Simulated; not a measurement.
# ZnO3: one candidate of a structure search, part 3 of 4

Aim: relax a trial structure of ZnO3 and see where it ends.

DFT PBE, scalar-relativistic, plane waves, PAW. Earlier steps stand in the parts before.

**5. Final relaxation**

The end of the coarse run is the new start.

The input, input.yaml:

```yaml
crystal:
  lattice:
    - [3.2223637302, 0.0, 0.0]
    - [0.0, 3.9604547897, 0.0]
    - [0.0, 0.0, 28.48847896]
  atoms:
    - { symbol: Zn, position: [0.0, 0.0, 0.2983662277], spin: 0.24 }
    - { symbol: O, position: [0.5, 0.0, 0.3396004837], spin: 1.26 }
    - { symbol: O, position: [0.5, 0.0, 0.2571319717], spin: 1.26 }
    - { symbol: O, position: [0.0, 0.5, 0.2983662277], spin: 1.22 }
  periodic: [true, true, false]
basis:
  ecutwfc: 420
kpoints:
  mp_grid: { grid: [14, 12, 1] }
hamiltonian:
  xc: pbe
scf:
  occupations: { method: gaussian, width: 0.1 }
output:
  forces: true
  stress: true
  eigenvalues: true
  populations: true
  write_density: true
  write_potential: true
  elf: true
  volumetric_format: npy
magnetization:
  spin_polarized: true
relax:
  adjacent_minimum: "off"
  f_tol: 0.01
  max_steps: 80
  cell: { stress_2d_tol: 0.02 }
```

Launch:

```bash
dft run input.yaml --threads 1 --pin off --max-ram 2048MiB --backend cpu --events-out ev --progress --plain --runs-dir out
```

The log of the run:

```text
Warning: RAYON_NUM_THREADS=1 ignored (pool sized by the plan → 1); use --threads N
Engine: dft, aarch64-unknown-linux-gnu
Pseudopotentials: kind: paw
Pseudopotential: Zn, paw, valence charge 12, recommended cutoff 420 eV (normal), Zn.paw
Pseudopotential: O, paw, valence charge 6, recommended cutoff 420 eV (normal), O.paw
Functional definition: PBE
  parameter kappa = 0.804
  parameter beta = 0.06672455060314922
  exchange = pbe_x(kappa = kappa, mu = beta*pi^2/3)
  correlation = pbe_c(beta = beta)
Crystal: 4 atoms, lattice volume = 363.571 Å³
Basis set: ecut = 420 eV, 7197 PW (Γ), exchange–correlation on 48×54×384 points (8 copies of the dense FFT grid, shifted against one another)
Bands: 21, of which v1, the nominal top of the filled ones, is band 15 counted from 1 (14 counted from 0)
Symmetry: 8 space group operations
Space group: Pmmm (ITA 47), of the structure as read, at distance tolerance 7.1e-5 Å
Magnetic group: BNS 47.249 (UNI 347), of the structure as read, at distance tolerance 7.1e-5 Å
k-points: 56 of 168
Non-local potential: Zn, projectors of the file, l = 0: 2, l = 1: 2, l = 2: 3, l = 3: 1
Non-local potential: O, projectors of the file, l = 0: 2, l = 1: 2, l = 2: 1
PAW form: soft (Blöchl's): semilocal exchange-correlation on the pseudo side does not see the compensation charge
PAW one-centre angular grid: Zn, 590 points (default); XC on 64 Gauss nodes
PAW one-centre angular grid: O, 110 points (default); XC on 64 Gauss nodes
Initial density: superposition of atomic densities (neutral atoms: chi_scale 0, normalization atom)
Starting moments: Σ|m| = 3.98 μB on 4 of 4 sites
Initial wavefunctions: pseudopotential atomic-orbital guess
Functional: x = pbe(κ = 0.804, μ = 0.2195149727645171), c = pbe(β = 0.06672455060314922)
SCF iter   1: F=—  HF=-5013.639794 eV  |F-HF|=—  |Δ(HF+E_count)|=         —  Δρ=4.78e-2 (↑3.27e-2 ↓4.78e-2)  dr2=2.06e1  dr2_m=5.19e-1  M=2.490 μB ∫|m|=2.592 μB  β_m=0.30  ethr=3.10e-3  ⟨swp⟩=7.4  Hψ=13616  notcnv=0
preconditioner: auto → LDOS  [metal: Δε(μ)=0.010 eV  Ē_g=12.097 eV  σ=0.100 eV  W_gap=0.06  n_scr=30 (ndim 8)  ℏωp=10.7 eV  f_vac=0.822  D(μ)=7.49/eV (n_scr^D=34)]
spin=Collinear: LDOS preconditioning applied to the charge; magnetization (m = ρ↑ − ρ↓) channel mixes plain (no charge-response kernel on spin).
SCF iter   2: F=—  HF=-5013.126742 eV  |F-HF|=—  |Δ(HF+E_count)|=   5.13e-1  Δρ=3.80e-2 (↑2.99e-2 ↓3.80e-2)  dr2=1.47e1  dr2_m=1.97e-1  M=2.603 μB ∫|m|=2.694 μB  β_m=0.30  ethr=3.10e-3  ⟨swp⟩=2.1  Hψ=3753  notcnv=0  defer=88
SCF iter   3: F=—  HF=-5011.253785 eV  |F-HF|=—  |Δ(HF+E_count)|=    1.87e0  Δρ=1.68e-2 (↑1.50e-2 ↓1.68e-2)  dr2=8.88e-1  dr2_m=3.12e-1  M=3.847 μB ∫|m|=3.902 μB  β_m=1.00  ethr=3.10e-3  ⟨swp⟩=3.2  Hψ=5323  notcnv=0  defer=85
SCF iter   4: F=—  HF=-5011.491661 eV  |F-HF|=—  |Δ(HF+E_count)|=   2.38e-1  Δρ=9.18e-3 (↑9.18e-3 ↓8.06e-3)  dr2=2.83e-1  dr2_m=4.34e-2  M=3.998 μB ∫|m|=4.094 μB  β_m=0.30  ethr=2.96e-3  ⟨swp⟩=2.3  Hψ=3814  notcnv=0  defer=87
SCF iter   5: F=—  HF=-5011.849955 eV  |F-HF|=—  |Δ(HF+E_count)|=   3.58e-1  Δρ=5.24e-3 (↑5.24e-3 ↓4.74e-3)  dr2=1.45e-1  dr2_m=4.00e-2  M=3.999 μB ∫|m|=4.102 μB  β_m=0.30  ethr=9.44e-4  ⟨swp⟩=3.9  Hψ=4403  notcnv=0  defer=89
Mixer restart at iter 5: flushing history
spin-set hold released at iteration 5 (site moments contracting): the magnetisation degrees of freedom join the quasi-Newton model from the next iteration; the mixer history was flushed
SCF iter   6: F=—  HF=-5011.901021 eV  |F-HF|=—  |Δ(HF+E_count)|=   5.11e-2  Δρ=4.60e-3 (↑4.32e-3 ↓4.60e-3)  dr2=1.47e-1  dr2_m=2.74e-2  M=4.000 μB ∫|m|=4.111 μB  β_m=0.65  ethr=4.82e-4  ⟨swp⟩=1.6  Hψ=2894  notcnv=0  defer=90
SCF iter   7: F=—  HF=-5011.963878 eV  |F-HF|=—  |Δ(HF+E_count)|=   6.29e-2  Δρ=3.47e-3 (↑2.13e-3 ↓3.47e-3)  dr2=1.21e-1  dr2_m=5.94e-3  M=4.000 μB ∫|m|=4.137 μB  β_m=0.82  ethr=4.82e-4  ⟨swp⟩=3.7  Hψ=4512  notcnv=0  defer=91
SCF iter   8: F=—  HF=-5011.963831 eV  |F-HF|=—  |Δ(HF+E_count)|=   4.78e-5  Δρ=2.12e-3 (↑1.80e-3 ↓2.12e-3)  dr2=2.13e-2  dr2_m=5.61e-3  M=4.000 μB ∫|m|=4.138 μB  β_m=0.68  ethr=4.02e-4  ⟨swp⟩=2.9  Hψ=4860  notcnv=0  defer=101
SCF iter   9: F=—  HF=-5011.963130 eV  |F-HF|=—  |Δ(HF+E_count)|=   7.01e-4  Δρ=3.31e-3 (↑1.03e-3 ↓3.31e-3)  dr2=2.30e-2  dr2_m=1.53e-2  M=4.000 μB ∫|m|=4.140 μB  β_m=0.84  ethr=7.11e-5  ⟨swp⟩=2.2  Hψ=4288  notcnv=0  defer=101
SCF iter  10: F=—  HF=-5011.968304 eV  |F-HF|=—  |Δ(HF+E_count)|=   5.17e-3  Δρ=2.80e-3 (↑3.80e-4 ↓2.80e-3)  dr2=3.32e-2  dr2_m=6.97e-3  M=4.000 μB ∫|m|=4.139 μB  β_m=0.92  ethr=7.11e-5  ⟨swp⟩=2.4  Hψ=3799  notcnv=0  defer=104
SCF iter  11: F=—  HF=-5011.967037 eV  |F-HF|=—  |Δ(HF+E_count)|=   1.27e-3  Δρ=6.74e-4 (↑1.24e-4 ↓6.74e-4)  dr2=2.12e-3  dr2_m=3.00e-4  M=4.000 μB ∫|m|=4.141 μB  β_m=0.96  ethr=7.11e-5  ⟨swp⟩=2.5  Hψ=4074  notcnv=0  defer=104
SCF iter  12: F=—  HF=-5011.966855 eV  |F-HF|=—  |Δ(HF+E_count)|=   1.83e-4  Δρ=1.31e-4 (↑4.33e-5 ↓1.31e-4)  dr2=5.26e-5  dr2_m=1.28e-5  M=4.000 μB ∫|m|=4.141 μB  β_m=0.98  ethr=7.05e-6  ⟨swp⟩=2.1  Hψ=4238  notcnv=0  defer=110
SCF iter  13: F=—  HF=-5011.966892 eV  |F-HF|=—  |Δ(HF+E_count)|=   3.73e-5  Δρ=3.11e-5 (↑1.30e-5 ↓3.11e-5)  dr2=2.31e-6  dr2_m=1.01e-6  M=4.000 μB ∫|m|=4.141 μB  β_m=0.99  ethr=1.75e-7  ⟨swp⟩=2.7  Hψ=4348  notcnv=0  defer=110
SCF iter  14: F=—  HF=-5011.966895 eV  |F-HF|=—  |Δ(HF+E_count)|=   3.22e-6  Δρ=1.62e-5 (↑3.72e-6 ↓1.62e-5)  dr2=2.86e-7  dr2_m=2.55e-7  M=4.000 μB ∫|m|=4.141 μB  β_m=0.99  ethr=7.69e-9  ⟨swp⟩=2.8  Hψ=4550  notcnv=0  defer=110
SCF iter  15: F=—  HF=-5011.966895 eV  |F-HF|=—  |Δ(HF+E_count)|=   4.36e-8  Δρ=1.18e-5 (↑3.34e-6 ↓1.18e-5)  dr2=4.67e-7  dr2_m=8.31e-8  M=4.000 μB ∫|m|=4.141 μB  β_m=1.00  ethr=3.33e-10  ⟨swp⟩=20.0  Hψ=22910  notcnv=0
iter 16 did not close the SCF: its close was put off until two iterations running show no level that it waits for move by more than its bar (scf_convergence_deferred on its scf_iter line)
SCF iter  16: F=-5011.966895 eV  HF=-5011.966895 eV  |F-HF|=5.22e-8  |Δ(HF+E_count)|=   7.95e-8  Δρ=3.38e-6 (↑2.30e-6 ↓3.38e-6)  dr2=6.07e-8  dr2_m=3.33e-9  M=4.000 μB ∫|m|=4.141 μB  β_m=0.81  ethr=3.33e-10  ⟨swp⟩=10.8  Hψ=18951  notcnv=0
SCF iter  17: F=-5011.966895 eV  HF=-5011.966895 eV  |F-HF|=7.55e-8  |Δ(HF+E_count)|=   4.69e-8  Δρ=8.81e-7 (↑5.72e-7 ↓8.81e-7)  dr2=1.69e-9  dr2_m=1.40e-9  M=4.000 μB ∫|m|=4.141 μB  ethr=2.02e-10  ⟨swp⟩=10.1  Hψ=18390  notcnv=0
SCF 1 converged in 17 iterations: F = -5011.966895 eV  dr2 = 1.69e-9
relax step   1: F+E_penalty+E_count = -5011.96689535 eV  Δ(F+E_penalty+E_count) = +0.000e0 eV  max|allowed force component| = 5.389e-2 eV/Å  Δτ_max = 0.0000 Å  P = +0.104 N/m  Ω = 363.571 Å³  fix = [c, alpha, beta]  reactions: c +0.000 N/m  (17 SCF iters, dr2 threshold 1.00e-7 eV, accepted)
[... 16 lines left out ...]
relax step   2: F+E_penalty+E_count = -5011.96685806 eV  Δ(F+E_penalty+E_count) = +3.729e-5 eV  max|allowed force component| = 3.428e-2 eV/Å  Δτ_max = 0.0039 Å  P = +0.084 N/m  Ω = 364.228 Å³  energy of the carried Pulay correction = -4.936e-4 eV  fix = [c, alpha, beta]  reactions: c +0.000 N/m  (8 SCF iters, dr2 threshold 1.82e-7 eV, accepted)
[... 22 lines left out ...]
relax step   3: F+E_penalty+E_count = -5011.96598033 eV  Δ(F+E_penalty+E_count) = +8.777e-4 eV  max|allowed force component| = 2.168e-3 eV/Å  Δτ_max = 0.0073 Å  P = -0.014 N/m  Ω = 365.963 Å³  energy of the carried Pulay correction = -1.791e-3 eV  fix = [c, alpha, beta]  reactions: c +0.000 N/m  (13 SCF iters, dr2 threshold 7.34e-8 eV, accepted)
[... 19 lines left out ...]
relax step   4: F+E_penalty+E_count = -5011.96610272 eV  Δ(F+E_penalty+E_count) = -1.224e-4 eV  max|allowed force component| = 1.350e-3 eV/Å  Δτ_max = 0.0002 Å  P = +0.002 N/m  Ω = 365.816 Å³  energy of the carried Pulay correction = -1.682e-3 eV  fix = [c, alpha, beta]  reactions: c +0.000 N/m  (11 SCF iters, accepted)
[... 20 lines left out ...]
relax step   5: F+E_penalty+E_count = -5011.96788085 eV  Δ(F+E_penalty+E_count) = -1.778e-3 eV  max|allowed force component| = 1.424e-3 eV/Å  Δτ_max = 0.0000 Å  P = +0.029 N/m  Ω = 365.816 Å³  fix = [c, alpha, beta]  reactions: c +0.000 N/m  stress off target by 3.41e-2 N/m on what of the cell is left free  SCF on the basis re-selected at this cell (its energy is not comparable with the rows above)  (15 SCF iters)
[... 21 lines left out ...]
relax step   6: F+E_penalty+E_count = -5011.96770241 eV  Δ(F+E_penalty+E_count) = +1.784e-4 eV  max|allowed force component| = 5.266e-4 eV/Å  Δτ_max = 0.0002 Å  P = +0.002 N/m  Ω = 366.069 Å³  energy of the carried Pulay correction = -1.872e-4 eV  fix = [c, alpha, beta]  reactions: c +0.000 N/m  (12 SCF iters, accepted)
[... 18 lines left out ...]
relax step   7: F+E_penalty+E_count = -5011.96785918 eV  Δ(F+E_penalty+E_count) = -1.568e-4 eV  max|allowed force component| = 5.175e-4 eV/Å  Δτ_max = 0.0000 Å  P = +0.004 N/m  Ω = 366.069 Å³  fix = [c, alpha, beta]  reactions: c +0.000 N/m  stress off target by 4.16e-3 N/m on what of the cell is left free  SCF on the basis re-selected at this cell (its energy is not comparable with the rows above)  (12 SCF iters)
basis re-selected at this cell: Δ(F+E_penalty+E_count) = -1.568e-4 eV, ΔP = +0.001 N/m vs the last step (what re-selecting the basis moved, of the pressure what is left beyond the Pulay correction that the steps carried, after the strain that the cell walked since its last selection, with what the two solves' SCF thresholds leave and, on support functions, any second-order correction that the steps lacked; it is no measure of the basis error at this ecutwfc). This SCF's stress stands 4.16e-3 N/m from its target on what of the cell is left free (relax.cell.stress_2d_tol is 2.00e-2 N/m) and its largest allowed force component is 5.17e-4 eV/Å (relax.f_tol is 1.00e-2 eV/Å): within both
WARN: The output density's exchange-correlation potential varies sharply where the density is thin. Do not read a vacuum level from v_tot or v_xc, or from such a field of the output density. On a cell that repeats whose density bears no net charge and no dipole along the vacuum's axis use v_es (v_loc + v_h of the components); under efield.dipole_correction with no amplitude use v_es + v_field, which holds any external_charges[].barrier, or the levels of the report's work_function block, which leave it out; under a non-zero efield.amplitude the vacuum is tilted and has no level; on a cell that repeats and bears such a dipole with no correction it is tilted too, and efield.dipole_correction with no amplitude gives each side of its ramp a level where efield: is served; in a cell that repeats whose density bears a net charge (total_charge, or a fill off its count) it is curved and has none; of a slab under crystal.periodic whose density bears no net charge use v_es, which has a level on each side, short of where the two are joined; of another it falls or rises all the way out and has none; of a slab beside external_charges read slab_vacuum_level instead, which it has where they leave it neutral. The grid or the basis barely resolves most such structure, and the values can differ between equally converged runs; as a rule a tighter scf.convergence.dr2_threshold does not remove it. Where the density itself ripples (under the LDA too) a higher basis.ecutwfc lessens it. The files hold the spikes' plane waves up to the density's cutoff. Files: v_tot_of_output_density and the like, and their columns of v_z.tsv (output.write_potential); v_xc_of_output_density and the like, and their columns of v_comp_z.tsv (output.write_potential_components). Measured: with its Gaussian average of σ = 0.25 Å subtracted twice, the exchange-correlation potential is over 0.1 eV at 758 of the grid points where the equally averaged density (valence and model cores) is under 1e-3 e/Å³, and 0.376 eV at the most among them, at an averaged density of 6.3e-7 e/Å³. The input density's (outcome.potential() and, of a run that writes arrays, v_tot and v_xc) is over 0.1 eV, so measured, at 725 points of its own thin density, 0.366 eV at the most. See output.write_potential in the manual, Limitations
SCF converged after 12 iterations
an eigenvalue changed by more than its tolerance at an iteration that met the thresholds in force, so the SCF went on 1 time: the last check found none over its tolerance
Magnetization: 4.0000 μB (17.0000 up, 13.0000 down)
Absolute magnetization: 4.1499 μB (∫|ρ↑−ρ↓|, with the PAW one-centre terms)
Spin contamination: 0.0199 ħ² per cell (⟨S²⟩ above its minimum at these occupations)
Per-site moments (μB) at R_I (Å): [(0.21587463517723846, 0.8200943433511013), (1.1473501658235206, 0.8213309164019412), (1.1473501658235206, 0.8213309164019409), (1.1121780985988536, 0.8200943433511013)]
Free energy (F): -5011.967859 eV
Harris-Foulkes:  -5011.967859 eV  (|F-HF|=1.09e-11)
Internal energy: -5011.952965 eV  (E = F + TS)
E sigma→0 (E₀):  -5011.960412 eV
Entropy (-TS):   -0.014894 eV (-3.723 meV/atom)
Fermi energy:    -7.543850 eV
--- Per-component energies (eV) ---
  E_band       = -416.242504
  E_kinetic    = 637.175297
  E_local      = -42050.749060  (includes V_loc(G=0)·N_el)
  E_nonlocal   = 760.627490
  E_hartree    = 20529.493074
  E_xc         = -351.475940
  E_vxc        = -324.875105  (∫ρ·V_xc dr)
  E_paw        = -2297.597946  (= ΣΔE_a)
  E_vpaw       = -497.413791  (= ΣTr[D̂ρ^β])
  E_aug_tail   = 0.006512  (compensation charges beyond the density's cutoff)
  E_ewald      = 17760.567609
  E_smearing   = -0.014894  (= −TS)
  E_closure    = 0.000000  (closes the sum)
  Σ components = -5011.967859   (vs F -5011.967859, Δ=0.00e0)
--- Forces (eV/Å), atoms counted from 1 ---
  atom   1  Zn     0.00000000    -0.00000000     0.00000000
  atom   2  O      0.00000000    -0.00000000    -0.00051749
  atom   3  O     -0.00000000     0.00000000     0.00051749
  atom   4  O      0.00000000    -0.00000000     0.00000000
  max |Σ_I F_I| component: 3.79e-29 eV/Å
--- 2D stress c σ (N/m, compression-positive) ---
        0.002901      -0.000000       0.000000
       -0.000000       0.004164      -0.000000
        0.000000      -0.000000       0.000000
  P = ½ c Tr σ = 0.0035 N/m
--- Band table (eV; the first three rows and the last of 112) ---
  k-point 0 ↑: bands = ["-26.4949", "-25.1158", "-25.0466", "-14.1228", "-13.8647", "-12.9947", "-12.7989", "-12.5795", "-12.2976", "-11.0796", "-10.5776", "-9.9495", "-9.6388", "-9.5237", "-9.4170", "-9.3512", "-8.2232", "-2.0385", "-0.5687 (-0.5693°)", "-0.0364", "0.3861"]
  k-point 1 ↑: bands = ["-26.4770", "-25.1264", "-25.0453", "-14.1225", "-13.8656", "-13.0197", "-12.9079", "-12.8169", "-12.0570", "-11.0522", "-10.5646", "-9.9850", "-9.5763", "-9.4735", "-9.4215", "-9.3436", "-8.2226", "-1.9318 (-1.9318°)", "-0.5112 (-0.5118°)", "0.0296", "0.4494"]
  k-point 2 ↑: bands = ["-26.4264", "-25.1570", "-25.0416", "-14.1217", "-13.8722", "-13.3603", "-13.0859", "-12.8637", "-11.8280", "-10.9789", "-10.5559", "-10.0488", "-9.4535", "-9.4341", "-9.3222", "-9.3093", "-8.2206", "-1.6233 (-1.6233°)", "-0.3393 (-0.3398°)", "0.2273", "0.6388"]
  k-point 55 ↓: bands = ["-23.7695", "-23.1639", "-22.9219", "-13.7566", "-13.2909", "-12.8583", "-12.8197", "-12.5996", "-12.2936", "-9.9274", "-9.6978", "-8.9704", "-7.6842", "-7.6337", "-6.6222", "-6.5002", "-6.3369", "3.2051", "3.8445", "4.6328", "4.9261"]
  ° read free of the cell's end (the report's vacuum.weakly_bound_levels)
--- Relaxed structure (5 steps of the walk, 5 accepted, 2 SCFs on fresh bases) ---
  F+E_penalty+E_count = -5011.96785918 eV   max|allowed force component| = 5.175e-4 eV/Å   (the final SCF, on the basis selected at the relaxed cell)
  cell:  # Å, volume = 366.0686 Å³
    - [3.2316426778222183, -2.6085950951583172e-34, 2.1068826958989707e-97]
    - [-3.2061008017758643e-34, 3.9762149980659465, 7.651035726604987e-82]
    - [1.862666302713771e-96, 5.5035692084268225e-81, 28.48847896]
  atoms:
    - { symbol: Zn, position: [-1.7197344310947606e-97, 9.094194687656857e-36, 0.2983662277] }
    - { symbol: O, position: [0.5, -1.5766746129351522e-19, 0.3392056287030867] }
    - { symbol: O, position: [0.5, 1.5766746129351522e-19, 0.25752682669691335] }
    - { symbol: O, position: [-1.7197344310947606e-97, 0.5000000000000001, 0.2983662277] }
--- Löwdin populations: 4 sites ---
  site symbol       q [e]    m [muB]
     0     Zn     10.3124     0.1447
     1      O      6.4982     1.3137
     2      O      6.4982     1.3137
     3      O      6.5464     1.2665
  spilling = 0.004828 (of n_electrons = 30.000000)
```

Wall time 8 min (1 thread of Arm Neoverse V2, shared host); peak memory 0.98 GiB.

The steps of the relaxation:

| step | energy from step 1 (eV/cell) | largest force component (eV/Å) | area (Å²) |
| --- | --- | --- | --- |
| 1 | 0.0000 | 0.0539 | 12.762 |
| 2 | 0.0000 | 0.0343 | 12.785 |
| 3 | 0.0009 | 0.0022 | 12.846 |
| 4 | 0.0008 | 0.0014 | 12.841 |
| 5 | -0.0010 | 0.0014 | 12.841 |
| 6 | -0.0008 | 0.0005 | 12.850 |
| 7 | -0.0010 | 0.0005 | 12.850 |

Step 1 is the start. The plane-wave basis is chosen anew at steps 5, 7, where the geometry repeats and the energy can jump.

```
                                               before          after
                                 a (Å)          3.222          3.232
                                 b (Å)          3.960          3.976
                                 γ (°)           90.0           90.0
                        area (Å²/atom)           3.19           3.21
thickness between outermost nuclei (Å)           2.35           2.33
                 shortest distance (Å)          1.980          1.988
                           layer group  pmmm (No. 37)  pmmm (No. 37)
```

Per atom:

```csv
atom,moment in the atom's sphere (μB),Löwdin electrons
Zn1,0.22,10.31
O2,1.15,6.50
O3,1.15,6.50
O4,1.11,6.55
```

Density in a lattice plane of the grid's cell (edges 3.23 and 28.49 Å, at 0.000 of the third edge), which holds Zn and O.

Ten even steps from ' ' (0.00 e/Å³) to '@' (43.10 e/Å³):
```
            
            
            
            
            
            
            
            
            
            
            
            
      ..    
@@          
      ..    
            
            
            
            
            
```
Columns run along the first of these edges and rows up along the second, over one cell in 6 and 20 even steps from the bottom left corner. Atoms in the plane (fractional): Zn at (1.00, 0.30), O at (0.50, 0.34), O at (0.50, 0.26).

ELF in the same plane.

Ten even steps from '0' (0.00) to '9' (0.84):
```
000000
000000
000000
000000
000000
000000
000000
000000
000000
000000
000000
000100
049894
001110
049694
001110
000000
000000
000000
000000
```
Columns run along the first of these edges and rows up along the second, over one cell in 6 and 20 even steps from the bottom left corner. Atoms in the plane (fractional): Zn at (1.00, 0.30), O at (0.50, 0.34), O at (0.50, 0.26).

Both are smooth fields of the valence electrons: close to the nuclei they are not physical.

Spin density (up less down) in a lattice plane of the grid's cell (edges 3.23 and 28.49 Å, at 0.000 of the third edge), which holds Zn and O.

Values in e/Å³, 12 rows by 6 columns:
```
 0.00  0.00  0.00  0.00  0.00  0.00
 0.00  0.00  0.00  0.00  0.00  0.00
 0.00  0.00  0.00  0.00  0.00  0.00
 0.00  0.00  0.00  0.00  0.00  0.00
 0.00  0.00  0.00  0.00  0.00  0.00
 0.00  0.00  0.00  0.00  0.00  0.00
 0.00  0.00  0.00  0.00  0.00  0.00
-0.01 -0.01  0.32  1.75  0.32 -0.01
 0.00  0.01  0.30  1.51  0.30  0.01
 0.00  0.00  0.00  0.00  0.00  0.00
 0.00  0.00  0.00  0.00  0.00  0.00
 0.00  0.00  0.00  0.00  0.00  0.00
```
Columns run along the first of these edges and rows up along the second, over one cell in 6 and 12 even steps from the bottom left corner. Atoms in the plane (fractional): Zn at (1.00, 0.30), O at (0.50, 0.34), O at (0.50, 0.26).

Outside the cores ELF peaks at 0.85 in the shell around O, 0.6 Å from O; 0.85 beside O, off the lines to its neighbours, 0.7 Å from O.

(Continued in part 4 of 4.)
